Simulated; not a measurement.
# Alloy of ZnSe and BeSe (4 of 64 Zn sites exchanged), 128 atoms

How does this alloy cell relax, and what gap do PBEsol and HSE06 give?

All numbers are computed with an electronic-structure code (PAW, plane waves).

## 1. The starting cell

128 atoms (60 Zn, 4 Be, 64 Se); a = 15.848 Å, b = 15.848 Å, c = 15.848 Å, α = 60.00°, β = 60.00°, γ = 60.00°. All atoms were shaken off their sites by about 0.02 Å along each axis.

The runs, in order: (2) PBEsol cell relaxation at the single k point (½, ½, ½), on 1 × NVIDIA GB200 with 8 threads of Arm Neoverse-V2; (3) HSE06 single point at the Γ point alone, on 1 × NVIDIA GB200 with 8 threads of Arm Neoverse-V2.

## 2. PBEsol relaxation of the cell and the positions

Contents of in.yaml:

```yaml
crystal:
  lattice:
    - [0.000000, 11.206199, 11.206199]
    - [11.206199, 0.000000, 11.206199]
    - [11.206199, 11.206199, 0.000000]
  atoms:
    - { symbol: Zn, position: [0.998121, 0.001838, 0.999923] }
    - { symbol: Zn, position: [0.499116, 0.000935, 0.001740] }
    - { symbol: Zn, position: [0.000623, 0.499384, 0.000589] }
    - { symbol: Zn, position: [0.000622, 0.000159, 0.501682] }
    - { symbol: Zn, position: [0.251714, 0.248547, 0.251173] }
    - { symbol: Zn, position: [0.501559, 0.500907, 0.998587] }
    - { symbol: Zn, position: [0.750396, 0.249871, 0.248717] }
    - { symbol: Zn, position: [0.000081, 0.499741, 0.501876] }
    - { symbol: Zn, position: [0.249168, 0.752035, 0.248964] }
    - { symbol: Zn, position: [0.249545, 0.252078, 0.749113] }
    - { symbol: Zn, position: [0.501109, 0.498496, 0.500337] }
    - { symbol: Zn, position: [0.751877, 0.746946, 0.251910] }
    - { symbol: Zn, position: [0.749603, 0.250157, 0.750321] }
    - { symbol: Zn, position: [0.249674, 0.749413, 0.750654] }
    - { symbol: Zn, position: [0.750026, 0.750897, 0.750264] }
    - { symbol: Zn, position: [0.000993, 0.000326, 0.248493] }
    - { symbol: Zn, position: [0.250316, 0.248978, 0.000198] }
    - { symbol: Zn, position: [0.501434, 0.000733, 0.248323] }
    - { symbol: Zn, position: [0.748023, 0.251427, 0.001513] }
    - { symbol: Zn, position: [0.998418, 0.499442, 0.249414] }
    - { symbol: Zn, position: [0.246336, 0.749547, 0.999912] }
    - { symbol: Zn, position: [0.001513, 0.000656, 0.749889] }
    - { symbol: Zn, position: [0.251794, 0.250012, 0.499634] }
    - { symbol: Zn, position: [0.501674, 0.500582, 0.250048] }
    - { symbol: Zn, position: [0.749641, 0.747963, 0.001894] }
    - { symbol: Zn, position: [0.498230, 0.999860, 0.748974] }
    - { symbol: Zn, position: [0.748518, 0.252149, 0.500489] }
    - { symbol: Zn, position: [0.998541, 0.499824, 0.747303] }
    - { symbol: Zn, position: [0.249011, 0.751354, 0.500850] }
    - { symbol: Zn, position: [0.500248, 0.502369, 0.748117] }
    - { symbol: Zn, position: [0.751030, 0.749536, 0.499148] }
    - { symbol: Zn, position: [0.998311, 0.250372, 0.001450] }
    - { symbol: Zn, position: [0.250067, 0.001339, 0.250804] }
    - { symbol: Zn, position: [0.500050, 0.248488, 0.001720] }
    - { symbol: Zn, position: [0.751272, 0.001195, 0.249848] }
    - { symbol: Zn, position: [0.000166, 0.752841, 0.999892] }
    - { symbol: Zn, position: [0.996642, 0.252597, 0.498486] }
    - { symbol: Zn, position: [0.251311, 0.501055, 0.247389] }
    - { symbol: Zn, position: [0.501483, 0.749797, 0.997316] }
    - { symbol: Zn, position: [0.247790, 0.001713, 0.751237] }
    - { symbol: Zn, position: [0.498820, 0.248098, 0.501990] }
    - { symbol: Zn, position: [0.749565, 0.500093, 0.250194] }
    - { symbol: Zn, position: [0.753071, 0.000204, 0.750829] }
    - { symbol: Zn, position: [0.000908, 0.750795, 0.499344] }
    - { symbol: Zn, position: [0.251274, 0.498019, 0.749321] }
    - { symbol: Zn, position: [0.499226, 0.751774, 0.498338] }
    - { symbol: Zn, position: [0.750357, 0.500151, 0.748703] }
    - { symbol: Zn, position: [0.250476, 0.001195, 0.001157] }
    - { symbol: Zn, position: [0.747845, 0.997705, 0.002416] }
    - { symbol: Zn, position: [0.997156, 0.248034, 0.252313] }
    - { symbol: Zn, position: [0.251803, 0.502641, 0.997716] }
    - { symbol: Zn, position: [0.247457, 0.000335, 0.501675] }
    - { symbol: Zn, position: [0.749848, 0.000553, 0.502445] }
    - { symbol: Zn, position: [0.000598, 0.748308, 0.250042] }
    - { symbol: Zn, position: [0.250397, 0.498635, 0.499523] }
    - { symbol: Zn, position: [0.498949, 0.750500, 0.248694] }
    - { symbol: Zn, position: [0.500605, 0.249189, 0.751964] }
    - { symbol: Zn, position: [0.748138, 0.501402, 0.501036] }
    - { symbol: Zn, position: [0.996177, 0.750722, 0.749771] }
    - { symbol: Zn, position: [0.500704, 0.749861, 0.751001] }
    - { symbol: Be, position: [0.500472, 0.999673, 0.500138] }
    - { symbol: Be, position: [0.501072, 0.249646, 0.252479] }
    - { symbol: Be, position: [0.750804, 0.498195, 0.001396] }
    - { symbol: Be, position: [0.998935, 0.251674, 0.747656] }
    - { symbol: Se, position: [0.062068, 0.062553, 0.063598] }
    - { symbol: Se, position: [0.561905, 0.060028, 0.062959] }
    - { symbol: Se, position: [0.060640, 0.564177, 0.060631] }
    - { symbol: Se, position: [0.063770, 0.061679, 0.560651] }
    - { symbol: Se, position: [0.311210, 0.313763, 0.313449] }
    - { symbol: Se, position: [0.562956, 0.559682, 0.062965] }
    - { symbol: Se, position: [0.563550, 0.062503, 0.561875] }
    - { symbol: Se, position: [0.812709, 0.314693, 0.312189] }
    - { symbol: Se, position: [0.059403, 0.563191, 0.564042] }
    - { symbol: Se, position: [0.311912, 0.811590, 0.315656] }
    - { symbol: Se, position: [0.311938, 0.312068, 0.811894] }
    - { symbol: Se, position: [0.560792, 0.564245, 0.559721] }
    - { symbol: Se, position: [0.815327, 0.811732, 0.312243] }
    - { symbol: Se, position: [0.812634, 0.311271, 0.813661] }
    - { symbol: Se, position: [0.311093, 0.815397, 0.808746] }
    - { symbol: Se, position: [0.815614, 0.810784, 0.810585] }
    - { symbol: Se, position: [0.060306, 0.064578, 0.311208] }
    - { symbol: Se, position: [0.313781, 0.312687, 0.060977] }
    - { symbol: Se, position: [0.562515, 0.062365, 0.312058] }
    - { symbol: Se, position: [0.811850, 0.312819, 0.064393] }
    - { symbol: Se, position: [0.062663, 0.563545, 0.312120] }
    - { symbol: Se, position: [0.312301, 0.813939, 0.062944] }
    - { symbol: Se, position: [0.060760, 0.064541, 0.812122] }
    - { symbol: Se, position: [0.313571, 0.311676, 0.561970] }
    - { symbol: Se, position: [0.564012, 0.563353, 0.313311] }
    - { symbol: Se, position: [0.812859, 0.811743, 0.062796] }
    - { symbol: Se, position: [0.560569, 0.062555, 0.813417] }
    - { symbol: Se, position: [0.812508, 0.313387, 0.563675] }
    - { symbol: Se, position: [0.064646, 0.563885, 0.809676] }
    - { symbol: Se, position: [0.312804, 0.812991, 0.563013] }
    - { symbol: Se, position: [0.562852, 0.562157, 0.811813] }
    - { symbol: Se, position: [0.811918, 0.810704, 0.563765] }
    - { symbol: Se, position: [0.065189, 0.310198, 0.063011] }
    - { symbol: Se, position: [0.313333, 0.063713, 0.311792] }
    - { symbol: Se, position: [0.561352, 0.312253, 0.062695] }
    - { symbol: Se, position: [0.811489, 0.060869, 0.313860] }
    - { symbol: Se, position: [0.061619, 0.811204, 0.063272] }
    - { symbol: Se, position: [0.059707, 0.316935, 0.562125] }
    - { symbol: Se, position: [0.311532, 0.561529, 0.315430] }
    - { symbol: Se, position: [0.565294, 0.811664, 0.057956] }
    - { symbol: Se, position: [0.311678, 0.061723, 0.814179] }
    - { symbol: Se, position: [0.562684, 0.310359, 0.563848] }
    - { symbol: Se, position: [0.811821, 0.561782, 0.315828] }
    - { symbol: Se, position: [0.813953, 0.063100, 0.810364] }
    - { symbol: Se, position: [0.065227, 0.811585, 0.563932] }
    - { symbol: Se, position: [0.311253, 0.562349, 0.812066] }
    - { symbol: Se, position: [0.558475, 0.812454, 0.565205] }
    - { symbol: Se, position: [0.811562, 0.565392, 0.812829] }
    - { symbol: Se, position: [0.312946, 0.067020, 0.060791] }
    - { symbol: Se, position: [0.813218, 0.061729, 0.060342] }
    - { symbol: Se, position: [0.062259, 0.312252, 0.312615] }
    - { symbol: Se, position: [0.312347, 0.562898, 0.061274] }
    - { symbol: Se, position: [0.312658, 0.061646, 0.563255] }
    - { symbol: Se, position: [0.562440, 0.313518, 0.312861] }
    - { symbol: Se, position: [0.811708, 0.559977, 0.064662] }
    - { symbol: Se, position: [0.809947, 0.064902, 0.561647] }
    - { symbol: Se, position: [0.062154, 0.812644, 0.312029] }
    - { symbol: Se, position: [0.061712, 0.311807, 0.811337] }
    - { symbol: Se, position: [0.309954, 0.560888, 0.564523] }
    - { symbol: Se, position: [0.561678, 0.812575, 0.312833] }
    - { symbol: Se, position: [0.561788, 0.311059, 0.810907] }
    - { symbol: Se, position: [0.810186, 0.561356, 0.564676] }
    - { symbol: Se, position: [0.062340, 0.814878, 0.809775] }
    - { symbol: Se, position: [0.563707, 0.811695, 0.812168] }
kpoints:
  mp_grid: { grid: [1, 1, 1], shift: [0.5, 0.5, 0.5] }
hamiltonian:
  xc: pbesol
scf:
  occupations: { method: fermi_dirac, width: 0.01 }
relax:
  f_tol: 0.03
  max_steps: 80
  escape_saddle: false
  adjacent_minimum: "off"
  cell: { fix: [shape] }
output:
  forces: true
  eigenvalues: true
  populations: true
```

Command:

```sh
$ dft run in.yaml --threads 8 --pin off --max-ram 118750MiB --runs-dir r --events-out ev --progress --plain --backend cuda --devices 0, --max-vram 170GiB
```

The log of this run was not kept. Its report gave:

```csv
item,value
plane waves,55009
k points,1
bands,1052
electrons,1752
SCF iterations of the last step,5
free energy (eV),-544451.3416
E at zero smearing (eV),-544451.3416
Fermi energy (eV),8.042
largest force (eV/Å),0.018 on atom 119
pressure (GPa),0.00
```

Wall time 8.3 s (1 × NVIDIA GB200 with 8 threads of Arm Neoverse-V2, shared host); peak host memory 2.7 GiB.

The walk (solves on a freshly chosen basis count as rows, and their energies jump a little):

```csv
accepted step,energy change (eV),largest force component (eV/Å),SCF cycles,pressure (GPa)
1,0.000,1.273,10,0.31
2,-1.932,0.247,7,0.27
3,-2.064,0.060,6,-0.02
4,-2.068,0.017,7,0.00
5,-2.068,0.017,5,0.00
```

Largest shifts, less the median shift:

```csv
atom,shift (Å),dx,dy,dz
Se111,0.200,0.071,-0.096,0.160
Se118,0.198,-0.119,-0.106,-0.118
Se83,0.192,0.192,0.010,0.005
Se71,0.185,-0.095,-0.112,-0.112
Se102,0.177,0.022,0.151,-0.090
Se99,0.177,0.087,0.133,-0.078
Se112,0.172,0.060,0.107,-0.121
Se119,0.171,-0.101,-0.119,-0.068
```

|  | before | after | change |
| --- | --- | --- | --- |
| a (Å) | 15.848 | 15.844 | -0.02 % |
| b (Å) | 15.848 | 15.844 | -0.02 % |
| c (Å) | 15.848 | 15.844 | -0.02 % |
| volume (Å³/atom) | 21.988 | 21.973 | -0.07 % |

Bond lengths by pair after relaxation (within a distance cut, which drops stretched bonds):

```csv
pair,count,mean (Å),spread (Å),least,most
Be–Se,16,2.266,0.012,2.253,2.289
Se–Zn,240,2.437,0.009,2.422,2.475
```

Spacing of the frontier levels at the single k point (½, ½, ½): 2.45 eV (6.814 to 9.265 eV).

## 3. HSE06 single point

Contents of in.yaml:

```yaml
crystal:
  lattice:
    - [0.000000, 11.203584, 11.203584]
    - [11.203584, 0.000000, 11.203584]
    - [11.203584, 11.203584, 0.000000]
  atoms:
    - { symbol: Zn, position: [0.999349, 0.003543, 0.997270] }
    - { symbol: Zn, position: [0.500251, 0.000355, 0.999960] }
    - { symbol: Zn, position: [0.996507, 0.500098, 0.000091] }
    - { symbol: Zn, position: [0.999637, 0.000595, 0.500611] }
    - { symbol: Zn, position: [0.252500, 0.250545, 0.250726] }
    - { symbol: Zn, position: [0.503303, 0.496712, 0.002858] }
    - { symbol: Zn, position: [0.746572, 0.253258, 0.247282] }
    - { symbol: Zn, position: [0.999535, 0.497126, 0.503337] }
    - { symbol: Zn, position: [0.250301, 0.749926, 0.249765] }
    - { symbol: Zn, position: [0.246203, 0.250715, 0.750419] }
    - { symbol: Zn, position: [0.500500, 0.499744, 0.499976] }
    - { symbol: Zn, position: [0.750040, 0.749904, 0.249903] }
    - { symbol: Zn, position: [0.752423, 0.250779, 0.750740] }
    - { symbol: Zn, position: [0.249653, 0.750378, 0.750290] }
    - { symbol: Zn, position: [0.750208, 0.746865, 0.753130] }
    - { symbol: Zn, position: [0.999481, 0.000685, 0.249819] }
    - { symbol: Zn, position: [0.249482, 0.250540, 0.000046] }
    - { symbol: Zn, position: [0.500505, 0.002968, 0.252841] }
    - { symbol: Zn, position: [0.749760, 0.252621, 0.000673] }
    - { symbol: Zn, position: [0.999956, 0.499937, 0.250222] }
    - { symbol: Zn, position: [0.250090, 0.750102, 0.999867] }
    - { symbol: Zn, position: [0.000473, 0.003061, 0.750153] }
    - { symbol: Zn, position: [0.252340, 0.247971, 0.500106] }
    - { symbol: Zn, position: [0.502837, 0.496843, 0.247404] }
    - { symbol: Zn, position: [0.750097, 0.746548, 0.000389] }
    - { symbol: Zn, position: [0.499972, 0.000410, 0.746637] }
    - { symbol: Zn, position: [0.749338, 0.250321, 0.500036] }
    - { symbol: Zn, position: [0.996903, 0.496793, 0.753084] }
    - { symbol: Zn, position: [0.249997, 0.750439, 0.500124] }
    - { symbol: Zn, position: [0.500742, 0.500159, 0.750378] }
    - { symbol: Zn, position: [0.746998, 0.753225, 0.499994] }
    - { symbol: Zn, position: [0.996903, 0.253195, 0.996895] }
    - { symbol: Zn, position: [0.250086, 0.000408, 0.250303] }
    - { symbol: Zn, position: [0.500603, 0.250422, 0.003089] }
    - { symbol: Zn, position: [0.744616, 0.003288, 0.252428] }
    - { symbol: Zn, position: [0.999779, 0.750212, 0.000090] }
    - { symbol: Zn, position: [0.000476, 0.250683, 0.502699] }
    - { symbol: Zn, position: [0.252950, 0.497093, 0.250159] }
    - { symbol: Zn, position: [0.502870, 0.747098, 0.999978] }
    - { symbol: Zn, position: [0.249977, 0.003217, 0.747110] }
    - { symbol: Zn, position: [0.499920, 0.247401, 0.497080] }
    - { symbol: Zn, position: [0.749847, 0.500137, 0.246670] }
    - { symbol: Zn, position: [0.749850, 0.000501, 0.749885] }
    - { symbol: Zn, position: [0.999443, 0.750115, 0.500435] }
    - { symbol: Zn, position: [0.249516, 0.499940, 0.750446] }
    - { symbol: Zn, position: [0.500387, 0.753449, 0.499873] }
    - { symbol: Zn, position: [0.752481, 0.497680, 0.752864] }
    - { symbol: Zn, position: [0.249852, 0.999764, 0.000460] }
    - { symbol: Zn, position: [0.749808, 0.999737, 0.000561] }
    - { symbol: Zn, position: [0.999816, 0.250606, 0.250324] }
    - { symbol: Zn, position: [0.249553, 0.500361, 0.000350] }
    - { symbol: Zn, position: [0.252455, 0.000561, 0.500352] }
    - { symbol: Zn, position: [0.746682, 0.000147, 0.500171] }
    - { symbol: Zn, position: [0.999988, 0.749442, 0.250174] }
    - { symbol: Zn, position: [0.249544, 0.500780, 0.499847] }
    - { symbol: Zn, position: [0.500114, 0.749966, 0.250432] }
    - { symbol: Zn, position: [0.500198, 0.250376, 0.750000] }
    - { symbol: Zn, position: [0.749835, 0.500756, 0.499946] }
    - { symbol: Zn, position: [0.000001, 0.749905, 0.750442] }
    - { symbol: Zn, position: [0.500083, 0.752582, 0.746881] }
    - { symbol: Be, position: [0.498864, 0.003277, 0.497252] }
    - { symbol: Be, position: [0.499302, 0.247134, 0.252901] }
    - { symbol: Be, position: [0.749234, 0.499513, 0.000042] }
    - { symbol: Be, position: [0.999676, 0.249557, 0.749449] }
    - { symbol: Se, position: [0.061228, 0.064499, 0.061890] }
    - { symbol: Se, position: [0.562052, 0.062344, 0.064289] }
    - { symbol: Se, position: [0.060962, 0.562154, 0.062037] }
    - { symbol: Se, position: [0.064041, 0.062661, 0.562268] }
    - { symbol: Se, position: [0.324043, 0.308020, 0.310211] }
    - { symbol: Se, position: [0.574900, 0.558110, 0.058538] }
    - { symbol: Se, position: [0.557630, 0.058417, 0.557585] }
    - { symbol: Se, position: [0.811239, 0.312281, 0.311851] }
    - { symbol: Se, position: [0.061020, 0.562122, 0.564447] }
    - { symbol: Se, position: [0.312332, 0.812615, 0.312511] }
    - { symbol: Se, position: [0.311263, 0.312191, 0.812122] }
    - { symbol: Se, position: [0.561818, 0.564603, 0.562144] }
    - { symbol: Se, position: [0.811189, 0.814245, 0.312005] }
    - { symbol: Se, position: [0.823938, 0.308359, 0.810206] }
    - { symbol: Se, position: [0.311332, 0.814483, 0.811744] }
    - { symbol: Se, position: [0.812419, 0.812413, 0.812666] }
    - { symbol: Se, position: [0.062180, 0.062736, 0.312640] }
    - { symbol: Se, position: [0.312396, 0.312580, 0.062696] }
    - { symbol: Se, position: [0.554458, 0.070819, 0.320795] }
    - { symbol: Se, position: [0.807985, 0.325286, 0.058328] }
    - { symbol: Se, position: [0.063826, 0.559854, 0.314190] }
    - { symbol: Se, position: [0.314192, 0.811285, 0.062010] }
    - { symbol: Se, position: [0.060034, 0.074881, 0.807333] }
    - { symbol: Se, position: [0.312067, 0.312988, 0.562610] }
    - { symbol: Se, position: [0.561986, 0.561367, 0.311986] }
    - { symbol: Se, position: [0.811953, 0.811153, 0.062058] }
    - { symbol: Se, position: [0.561904, 0.062292, 0.811208] }
    - { symbol: Se, position: [0.812295, 0.312733, 0.562532] }
    - { symbol: Se, position: [0.061603, 0.561351, 0.812158] }
    - { symbol: Se, position: [0.312481, 0.812805, 0.562577] }
    - { symbol: Se, position: [0.563547, 0.562161, 0.813062] }
    - { symbol: Se, position: [0.811588, 0.811560, 0.564505] }
    - { symbol: Se, position: [0.061498, 0.312234, 0.061604] }
    - { symbol: Se, position: [0.312701, 0.062807, 0.312684] }
    - { symbol: Se, position: [0.559760, 0.306819, 0.075966] }
    - { symbol: Se, position: [0.811489, 0.064635, 0.311596] }
    - { symbol: Se, position: [0.061926, 0.814378, 0.061341] }
    - { symbol: Se, position: [0.061320, 0.307296, 0.573829] }
    - { symbol: Se, position: [0.314184, 0.562029, 0.311461] }
    - { symbol: Se, position: [0.562419, 0.812331, 0.062574] }
    - { symbol: Se, position: [0.312123, 0.062933, 0.812522] }
    - { symbol: Se, position: [0.561332, 0.311068, 0.561153] }
    - { symbol: Se, position: [0.811913, 0.561934, 0.311242] }
    - { symbol: Se, position: [0.812526, 0.062657, 0.812601] }
    - { symbol: Se, position: [0.062213, 0.812642, 0.562648] }
    - { symbol: Se, position: [0.312412, 0.562507, 0.812462] }
    - { symbol: Se, position: [0.557988, 0.827184, 0.556905] }
    - { symbol: Se, position: [0.808121, 0.558008, 0.825619] }
    - { symbol: Se, position: [0.312369, 0.062664, 0.062452] }
    - { symbol: Se, position: [0.810692, 0.063986, 0.063545] }
    - { symbol: Se, position: [0.063838, 0.311946, 0.313941] }
    - { symbol: Se, position: [0.314302, 0.561964, 0.062060] }
    - { symbol: Se, position: [0.324399, 0.059144, 0.558261] }
    - { symbol: Se, position: [0.557612, 0.307804, 0.308057] }
    - { symbol: Se, position: [0.807717, 0.557864, 0.057819] }
    - { symbol: Se, position: [0.811037, 0.062284, 0.561982] }
    - { symbol: Se, position: [0.062200, 0.812526, 0.312422] }
    - { symbol: Se, position: [0.057363, 0.307904, 0.807939] }
    - { symbol: Se, position: [0.312429, 0.562589, 0.562559] }
    - { symbol: Se, position: [0.562199, 0.814379, 0.312096] }
    - { symbol: Se, position: [0.563663, 0.311975, 0.814075] }
    - { symbol: Se, position: [0.810682, 0.564054, 0.564013] }
    - { symbol: Se, position: [0.061923, 0.814369, 0.812150] }
    - { symbol: Se, position: [0.562433, 0.812445, 0.812043] }
kpoints:
  mp_grid: { grid: [1, 1, 1] }
hamiltonian:
  xc: hse06
scf:
  occupations: { method: fermi_dirac, width: 0.01 }
output:
  forces: true
  eigenvalues: true
  populations: true
  eigenstates: { kpoints: [[0, 0, 0]], e_range: [-6.0, 6.0], localisation: true }
```

Command:

```sh
$ dft run in.yaml --threads 8 --pin off --max-ram 118750MiB --runs-dir r --events-out ev --progress --plain --backend cuda --devices 0, --max-vram 170GiB
```

The log of this run was not kept. Its report gave:

```csv
item,value
plane waves,55009
k points,1
bands,1052
electrons,1752
SCF iterations,22
outer exchange loops,3
free energy (eV),-549726.8427
E at zero smearing (eV),-549726.8427
Fermi energy (eV),7.756
largest force (eV/Å),0.180 on atom 99
```

Run time: 3.3 min. Hardware: 1 × NVIDIA GB200 with 8 threads of Arm Neoverse-V2, shared host; peak host memory 14 GiB.

Top filled level 6.433 eV, lowest empty level 9.072 eV: 2.64 eV apart at the Γ point alone.

Frontier states and how far they spread:

```csv
level (eV),spin,filling,atoms sharing it,main element,its share,largest atom
-0.49,both,2.00,56.5,Se,0.77,–
-0.49,both,2.00,61.0,Se,0.77,–
-0.47,both,2.00,62.1,Se,0.77,–
-0.46,both,2.00,56.5,Se,0.77,–
-0.02,both,2.00,92.8,Se,0.79,–
0.00,both,2.00,90.8,Se,0.80,–
0.00,both,2.00,90.6,Se,0.80,–
2.64,both,0.00,121.4,Zn,0.58,–
```

The largest force by HSE06 is 0.18 eV/Å, on Se99: the geometry is not this level's minimum.

## 4. Summary of results

```
             level           time   k points  top filled to lowest empty (eV)
PBEsol, relaxation    8.3 s (GPU)  (½, ½, ½)                             2.45
             HSE06  3.3 min (GPU)          Γ                             2.64
```

```
     quantity                                                                         value
   relaxation                                              5 recorded steps, 2.07 eV gained
largest shift                                               0.20 Å (Se111 and others alike)
 relaxed cell  a = 15.844 Å, b = 15.844 Å, c = 15.844 Å, α = 60.00°, β = 60.00°, γ = 60.00°
   mean bonds                                                    Be–Se 2.266, Se–Zn 2.437 Å
```

**Reading.** Relaxation gains 2.07 eV, with shifts up to 0.20 Å (Se111 and others alike), while the volume changes by -0.1 %. The mean lengths of the listed bonds run from Be–Se 2.27 Å to Se–Zn 2.44 Å. The relaxation ran on other k points, so part of any difference from the later rows can come from the mesh. Spin–orbit coupling is left out, which matters for the band edges of the heavier elements here. With one k point the spacing samples only the states that fold onto it, so it can exceed the gap over the zone.
